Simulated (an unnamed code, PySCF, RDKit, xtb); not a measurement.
# Isomers of WNH2ClO2, a sample narrowed down, part 2 of 2

A sample of isomers of WNH2ClO2 is drawn. Aim: find which of them has the lowest free energy at 298.15 K, then its properties. The sample is small against all isomers, and the most stable one of this formula need not be in it. One structure proposed beforehand is put among the starts (marked given), to see whether the search confirms or beats it.

xtb, the unnamed code and PySCF; isolated molecules. The steps go on from the part before.

## Step 12: Putting it together

Energies in kcal/mol from c908c; G adds the thermal terms to the CCSD(T)/def2-SVP + MP2/def2-TZVPP - MP2/def2-SVP energy. The columns left of the relaxed level are at the tight-binding geometries.

```tsv
label	SMILES	spin	r2SCAN-D4/def2-SVP	PBE0-D4/def2-SVP	HF/def2-SVP	MP2/def2-SVP	CCSD(T)/def2-SVP + MP2/def2-TZVPP - MP2/def2-SVP	G	share at equilibrium	T1
c908c	[NH2][W](=[O])(=[O])[Cl]	singlet	0.0	0.0	0.0	0.0	0.0	0.0	100.0 %	0.022
c407	[NH2][W](=[O])(=[O])[Cl]	triplet	73.4	70.3	44.1	89.6	75.4	72.8	< 0.1 %	0.031
c866	[NH2][W]1([Cl])[O][O]1 ‡	triplet	129.7	119.1	87.0	157.0	126.2	124.3	< 0.1 %	0.026
```

‡ marks the bonded skeleton alone, with all bonds drawn single: no Lewis structure was assigned that passes a check against the bond lengths.

Lowest found: c908c, `[NH2][W](=[O])(=[O])[Cl]`, a singlet of point group Cs. Bond lengths: Cl1–W5 2.293 Å, N2–W5 1.928 Å, O3–W5 1.702 Å, O4–W5 1.702 Å, N2–H6 1.017 Å, N2–H7 1.017 Å. Angles: Cl1–W5–N2 111.8°, Cl1–W5–O3 110.1°, Cl1–W5–O4 110.1°, N2–W5–O3 107.4°, N2–W5–O4 107.4°, O3–W5–O4 109.9°, W5–N2–H6 123.8°, W5–N2–H7 123.8°, H6–N2–H7 111.0°.

```xyz
7

Cl   -2.2401    1.9688   -2.0439
N    -1.2756   -0.8719   -0.2381
O    -0.2028   -0.4595   -2.9320
O     0.7291    1.1677   -0.8700
W    -0.6410    0.4064   -1.5337
H    -1.6481   -1.7869   -0.4812
H    -1.0873   -0.8077    0.7597
```

## Step 13: Density, orbitals and dipole (PBE0/def2-TZVPD)

input.yaml

```yaml
crystal:
  periodic: [false, false, false]
  atoms:
    - {symbol: Cl, position_ang: [-2.240120, 1.968776, -2.043902]}
    - {symbol: "N", position_ang: [-1.275592, -0.871892, -0.238073]}
    - {symbol: O, position_ang: [-0.202805, -0.459536, -2.931967]}
    - {symbol: O, position_ang: [0.729096, 1.167662, -0.869994]}
    - {symbol: W, position_ang: [-0.640954, 0.406444, -1.533712]}
    - {symbol: H, position_ang: [-1.648138, -1.786939, -0.481151]}
    - {symbol: H, position_ang: [-1.087264, -0.807687, 0.759725]}
basis:
  gaussian:
    orbitals: def2-TZVPD
output:
  forces: true
  orbitals: {seedname: orbitals}
hamiltonian:
  xc: {name: PBE0}
```

Launch:

```bash
dft run input.yaml --threads 2 --pin off --max-ram 5220MiB --events-out events.jsonl --progress --plain --runs-dir runs
```

Output (excerpt; [...] marks lines left out):

```text
Warning: RAYON_NUM_THREADS=2 ignored (pool sized by the plan → 2); use --threads N
Functional definition: PBE0
  name "PBE0"
[...]
1373 factors; their error is unknown
[...]
mean field -19963.09905300 eV, -733.6303587232 hartree, gradient 2.5e-5 eV, S^2 0.000000; 0 other end points of the search recorded, 0 dependent functions left out
[...]
reference -19963.09910758 eV, -733.6303607290 hartree; 28, 28 occupied and 196, 196 virtual orbitals, 1373 factors
Total energy: -19963.09910758 eV, -733.6303607290 hartree
Atom 0 at    -2.240120     1.968776    -2.043902 Å, force     0.173041    -0.170692     0.056514 eV/Å
Atom 1 at    -1.275592    -0.871892    -0.238073 Å, force    -0.121726    -0.261888     0.261741 eV/Å
Atom 2 at    -0.202805    -0.459536    -2.931967 Å, force    -0.034668     0.014960    -0.021922 eV/Å
Atom 3 at     0.729096     1.167662    -0.869994 Å, force    -0.021910     0.037257     0.006283 eV/Å
Atom 4 at    -0.640954     0.406444    -1.533712 Å, force    -0.084153     0.091643    -0.034296 eV/Å
Atom 5 at    -1.648138    -1.786939    -0.481151 Å, force     0.126881     0.287806     0.047614 eV/Å
Atom 6 at    -1.087264    -0.807687     0.759725 Å, force    -0.037465     0.000915    -0.315933 eV/Å
Dipole moment:    -0.452894    -0.453951     0.562927 e Å
```

It took 6.9 s on 2 threads of Intel Xeon Platinum 8488C (Sapphire Rapids), shared host; peak memory 0.65 GiB.

## Step 14: Frequencies after a tight-binding relaxation (GFN2-xTB)

start.xyz

```xyz
7
c908c
Cl    -2.240120     1.968776    -2.043902
N     -1.275592    -0.871892    -0.238073
O     -0.202805    -0.459536    -2.931967
O      0.729096     1.167662    -0.869994
W     -0.640954     0.406444    -1.533712
H     -1.648138    -1.786939    -0.481151
H     -1.087264    -0.807687     0.759725
```

Launch:

```bash
xtb start.xyz --gfn 2 --ohess tight
```

Output (excerpt; [...] marks lines left out):

```text
* xtb version 6.7.1
[...]
          :  # basis functions                  34          :
[...]
          :  # electrons                        32          :
[...]
          :  Hamiltonian                  GFN2-xTB          :
[...]
          :  net charge                          0          :
          :  unpaired electrons                  0          :
[...]
   *** convergence criteria satisfied after 26 iterations ***
[...]
   *** GEOMETRY OPTIMIZATION CONVERGED AFTER 7 ITERATIONS ***
[...]
   *** convergence criteria satisfied after 3 iterations ***
[...]
         ::                     SUMMARY                     ::
         :::::::::::::::::::::::::::::::::::::::::::::::::::::
         :: total energy             -19.154696512234 Eh    ::
         :: gradient norm              0.000093327315 Eh/a0 ::
         :: HOMO-LUMO gap              3.888160537390 eV    ::
         ::.................................................::
         :: SCC energy               -19.244100963896 Eh    ::
         :: -> isotropic ES            0.013389937263 Eh    ::
         :: -> anisotropic ES          0.001566111965 Eh    ::
         :: -> anisotropic XC         -0.002861147746 Eh    ::
         :: -> dispersion             -0.005281602888 Eh    ::
         :: repulsion energy           0.089404451661 Eh    ::
         :: add. restraining           0.000000000000 Eh    ::
         :: total charge               0.000000000000 e     ::
         :::::::::::::::::::::::::::::::::::::::::::::::::::::
[...]
        16        2.0000           -0.4257162             -11.5843 (HOMO)
        17                         -0.2828287              -7.6962 (LUMO)
[...]
     #   Z          covCN         q      C6AA      α(0)
     1  17 Cl       0.865    -0.094   102.029    15.453
     2   7 N        2.597    -0.394    30.203     8.162
     3   8 O        0.830    -0.495    23.696     6.526
     4   8 O        0.830    -0.495    23.697     6.526
     5  74 W        3.405     1.039   395.063    43.838
     6   1 H        0.860     0.220     1.011     1.575
     7   1 H        0.860     0.220     1.011     1.575
[...]
          | TOTAL ENERGY              -19.154696512282 Eh   |
          | TOTAL ENTHALPY            -19.117173471324 Eh   |
          | TOTAL FREE ENERGY         -19.158343340778 Eh   |
          | GRADIENT NORM               0.000093342805 Eh/α |
[...]
```

## Step 15: Electronic excitations (TD-CAM-B3LYP/def2-SVPD)

An in-house driver calls PySCF's response routines at TD-CAM-B3LYP/def2-SVPD; it has no typed input.

Output:

```text
coarse grid: 35680 points
cycle   1  E = -733.0673100687  dE = -1.239e+01  |g| = 1.459e+00  |ddm| = 7.784e+00
cycle   2  E = -730.0903571763  dE =  2.977e+00  |g| = 4.171e+00  |ddm| = 4.190e+00
cycle   3  E = -733.4697165262  dE = -3.379e+00  |g| = 3.321e-01  |ddm| = 3.206e+00
cycle   4  E = -733.4893113046  dE = -1.959e-02  |g| = 1.491e-01  |ddm| = 4.599e-01
cycle   5  E = -733.4933576942  dE = -4.046e-03  |g| = 5.456e-02  |ddm| = 1.456e-01
cycle   6  E = -733.4940301367  dE = -6.724e-04  |g| = 8.582e-03  |ddm| = 5.359e-02
cycle   7  E = -733.4940479273  dE = -1.779e-05  |g| = 3.582e-03  |ddm| = 1.538e-02
cycle   8  E = -733.4940521032  dE = -4.176e-06  |g| = 6.649e-04  |ddm| = 5.325e-03
final grid: 71488 points
cycle   9  E = -733.4940735075  dE = -2.486e-07  |g| = 5.699e-04  |ddm| = 2.521e-03
cycle  10  E = -733.4940734556  dE =  5.182e-08  |g| = 8.709e-04  |ddm| = 1.367e-03
cycle  11  E = -733.4940736017  dE = -1.460e-07  |g| = 2.510e-04  |ddm| = 7.543e-04
cycle  12  E = -733.4940736153  dE = -1.366e-08  |g| = 5.161e-05  |ddm| = 2.280e-04
cycle  13  E = -733.4940736176  dE = -2.251e-09  |g| = 2.729e-05  |ddm| = 1.592e-04
cycle  14  E = -733.4940736178  dE = -2.103e-10  |g| = 7.439e-06  |ddm| = 4.135e-05
converged SCF energy = -733.4940736178

Static polarisability (au): isotropic 66.268, principal 61.640 63.358 73.806

Singlet excitations
state   eV       nm        f      main configurations
  1   5.1687    239.9   0.00051   H-1->L+1 0.89
  2   5.4091    229.2   0.00008   H->L+1 0.53, H-1->L 0.40
  3   5.6108    221.0   0.00681   H-1->L 0.48, H->L+1 0.32, H-3->L+1 0.12
  4   5.7772    214.6   0.09272   H->L 0.77, H-4->L 0.13
  5   6.0936    203.5   0.00046   H-2->L 0.87
  6   6.1892    200.3   0.00177   H-3->L 0.72, H-2->L+1 0.12
  7   6.2555    198.2   0.00376   H-3->L+1 0.68, H->L+1 0.09
  8   6.3160    196.3   0.00150   H-1->L+2 0.76

Triplet excitations (Tamm-Dancoff, eV): 4.6625 4.8202 4.9701
```

The roots found:

```tsv
excited state	energy (eV)	strength
1	5.169	0.0005
2	5.409	0.0001
3	5.611	0.0068
4	5.777	0.0927
5	6.094	0.0005
6	6.189	0.0018
7	6.255	0.0038
8	6.316	0.0015
```

## Step 16: The cation at the same geometry (PBE0/def2-TZVPD)

input.yaml

```yaml
crystal:
  periodic: [false, false, false]
  atoms:
    - {symbol: Cl, position_ang: [-2.240120, 1.968776, -2.043902]}
    - {symbol: N, position_ang: [-1.275592, -0.871892, -0.238073]}
    - {symbol: O, position_ang: [-0.202805, -0.459536, -2.931967]}
    - {symbol: O, position_ang: [0.729096, 1.167662, -0.869994]}
    - {symbol: W, position_ang: [-0.640954, 0.406444, -1.533712]}
    - {symbol: H, position_ang: [-1.648138, -1.786939, -0.481151]}
    - {symbol: H, position_ang: [-1.087264, -0.807687, 0.759725]}
basis:
  gaussian: {orbitals: def2-TZVPD}
total_charge: 1
magnetization: {spin_polarized: true, initial_magnetization: 1}
hamiltonian: {xc: pbe0}
```

Launch:

```bash
dft run input.yaml --threads 2 --pin off --max-ram 5220MiB --events-out events.jsonl --progress --plain --runs-dir runs
```

Output:

```text
Warning: RAYON_NUM_THREADS=2 ignored (pool sized by the plan → 2); use --threads N
[... 2 set-up lines as earlier in the session ...]
  parameter a = 0.25
  parameter kappa = 0.804
  parameter beta = 0.06672455060314922
  exchange = (1 - a)*pbe_x(kappa = kappa, mu = beta*pi^2/3) + a*exact_x
  correlation = pbe_c(beta = beta)
1373 factors; their error is unknown
mean field evaluation 1: about -19919.7175 eV, gradient 9.4e1 eV
mean field evaluation 2: about -19595.0083 eV, gradient 2.6e2 eV
mean field evaluation 4: about -19936.6724 eV, gradient 5.8e1 eV
mean field evaluation 8: about -19952.1337 eV, gradient 1.4e0 eV
mean field evaluation 16: about -19952.2096 eV, gradient 6.3e-2 eV
mean field evaluation 32: about -19952.2096 eV, gradient 1.8e-5 eV
mean field evaluation 64: about -19952.0567 eV, gradient 2.4e-1 eV
mean field -19952.20961984 eV, -733.2301794355 hartree, gradient 1.2e-5 eV, S^2 0.778966; 7 other end points of the search recorded, 0 dependent functions left out
reference -19952.20966809 eV, -733.2301812088 hartree; 28, 27 occupied and 196, 197 virtual orbitals, 1373 factors
Total energy: -19952.20966809 eV, -733.2301812088 hartree
```

Run time: 41 s. Hardware: 2 threads of Intel Xeon Platinum 8488C (Sapphire Rapids), shared host; peak memory 1.2 GiB.

Difference from the parent: 10.89 eV.

## Step 17: The anion at the same geometry (PBE0/def2-TZVPD)

input.yaml

```yaml
crystal:
  periodic: [false, false, false]
  atoms:
    - symbol: Cl
      position_ang: [-2.240120, 1.968776, -2.043902]
    - symbol: "N"
      position_ang: [-1.275592, -0.871892, -0.238073]
    - symbol: O
      position_ang: [-0.202805, -0.459536, -2.931967]
    - symbol: O
      position_ang: [0.729096, 1.167662, -0.869994]
    - symbol: W
      position_ang: [-0.640954, 0.406444, -1.533712]
    - symbol: H
      position_ang: [-1.648138, -1.786939, -0.481151]
    - symbol: H
      position_ang: [-1.087264, -0.807687, 0.759725]
basis:
  gaussian:
    orbitals: def2-TZVPD
total_charge: -1
scf:
  lower_state_search: off
hamiltonian:
  xc: {name: PBE0}
magnetization:
  spin_polarized: true
  initial_magnetization: 1
```

Launch:

```bash
dft run input.yaml --threads 2 --pin off --max-ram 5220MiB --events-out events.jsonl --progress --plain --runs-dir runs
```

Output (excerpt; [...] marks lines left out):

```text
Warning: RAYON_NUM_THREADS=2 ignored (pool sized by the plan → 2); use --threads N
[... 2 set-up lines as earlier in the session ...]
[...]
1373 factors; their error is unknown
[...]
mean field -19963.35039317 eV, -733.6395953042 hartree, gradient 4.6e-6 eV, S^2 0.753664; 0 other end points of the search recorded, 0 dependent functions left out
reference -19963.35044524 eV, -733.6395972175 hartree; 29, 28 occupied and 195, 196 virtual orbitals, 1373 factors
Total energy: -19963.35044524 eV, -733.6395972175 hartree
Checks for a lower state left out: stability, starts, cluster_reference, orbital_swaps, neighbouring_geometries, increment
```

It took 9.9 s on 2 threads of Intel Xeon Platinum 8488C (Sapphire Rapids), shared host; peak memory 0.73 GiB.

Parent less the species with the added electron: 0.25 eV.

## Step 18: The triplet at the same geometry (PBE0/def2-TZVPD)

input.yaml

```yaml
crystal:
  periodic: [false, false, false]
  atoms:
    - {symbol: Cl, position_ang: [-2.240120, 1.968776, -2.043902]}
    - {symbol: N, position_ang: [-1.275592, -0.871892, -0.238073]}
    - {symbol: O, position_ang: [-0.202805, -0.459536, -2.931967]}
    - {symbol: O, position_ang: [0.729096, 1.167662, -0.869994]}
    - {symbol: W, position_ang: [-0.640954, 0.406444, -1.533712]}
    - {symbol: H, position_ang: [-1.648138, -1.786939, -0.481151]}
    - {symbol: H, position_ang: [-1.087264, -0.807687, 0.759725]}
basis:
  gaussian: {orbitals: def2-TZVPD}
magnetization: {spin_polarized: true, initial_magnetization: 2}
hamiltonian: {xc: pbe0}
```

Launch:

```bash
dft run input.yaml --threads 2 --pin off --max-ram 5220MiB --events-out events.jsonl --progress --plain --runs-dir runs
```

Output (excerpt; [...] marks lines left out):

```text
Warning: RAYON_NUM_THREADS=2 ignored (pool sized by the plan → 2); use --threads N
[... 7 set-up lines as earlier in the session ...]
1373 factors; their error is unknown
mean field evaluation 1: about -19934.9140 eV, gradient 7.6e1 eV
mean field evaluation 2: about -19651.0071 eV, gradient 2.3e2 eV
mean field evaluation 4: about -19946.7376 eV, gradient 5.5e1 eV
mean field evaluation 8: about -19958.4273 eV, gradient 2.1e0 eV
mean field evaluation 16: about -19958.5072 eV, gradient 2.1e-2 eV
mean field evaluation 32: about -19958.5072 eV, gradient 2.9e-4 eV
mean field evaluation 64: about -19957.8415 eV, gradient 5.6e0 eV
mean field -19958.50720039 eV, -733.4616112524 hartree, gradient 7.5e-6 eV, S^2 2.039569; 6 other end points of the search recorded, 0 dependent functions left out
reference -19958.50725666 eV, -733.4616133201 hartree; 29, 27 occupied and 195, 197 virtual orbitals, 1373 factors
Total energy: -19958.50725666 eV, -733.4616133201 hartree
```

Wall time 38 s (2 threads of Intel Xeon Platinum 8488C (Sapphire Rapids), shared host); peak memory 1.1 GiB.

It lies 4.59 eV above the singlet.

## Step 19: Outcome

This closing draws on all 2 parts.

```
                                                   quantity                                                                   value
                                     lowest structure found                                   [NH2][W](=[O])(=[O])[Cl], singlet, Cs
                                              next finalist            [NH2][W](=[O])(=[O])[Cl], triplet, 72.8 kcal/mol higher in G
                  share at equilibrium, among the finalists                                                                 100.0 %
                                                     funnel  10 starts, 3 minima at GFN2-xTB, 3 screening runs, 3 relaxed, 3 ranked
harmonic wavenumbers, lowest and highest (PBE0-D4/def2-SVP)                                                       154 and 3679 cm⁻¹
                        rotational constants, same geometry                                           0.1224, 0.06451, 0.06198 cm⁻¹
                            dipole moment (PBE0/def2-TZVPD)                                                                  4.10 D
                              HOMO energy (PBE0/def2-TZVPD)                                                                -8.97 eV
                              LUMO energy (PBE0/def2-TZVPD)                                                                -2.11 eV
                            HOMO–LUMO gap (PBE0/def2-TZVPD)                                                                 6.86 eV
                 lowest excitation (TD-CAM-B3LYP/def2-SVPD)                                                     5.17 eV (f = 0.001)
               strongest of the states computed, same level                                                     5.78 eV (f = 0.093)
        lowest triplet excitation, same level, Tamm-Dancoff                                                                 4.66 eV
                                 vertical ionisation energy                                                                10.89 eV
                                 vertical electron affinity                                                                 0.25 eV
                              vertical triplet less singlet                                                                +4.59 eV
```

**Reading.** The lowest structure found is `[NH2][W](=[O])(=[O])[Cl]`. The margin of 72.8 kcal/mol over the next finalist is beyond the usual error of the last level; it says nothing of structures that weren't ranked. r2SCAN-D4/def2-SVP, PBE0-D4/def2-SVP, HF/def2-SVP and MP2/def2-SVP already put its bonding pattern lowest among the structures in one piece. Spin-orbit coupling, which matters for elements this heavy, is left out. The structure proposed beforehand is the winner. Lowest found is not proven lowest: the search is finite, and each finalist counts with one conformer. Only 1 drawn pattern was tried, so whole families of isomers are missing, and the result ranks this sample alone.
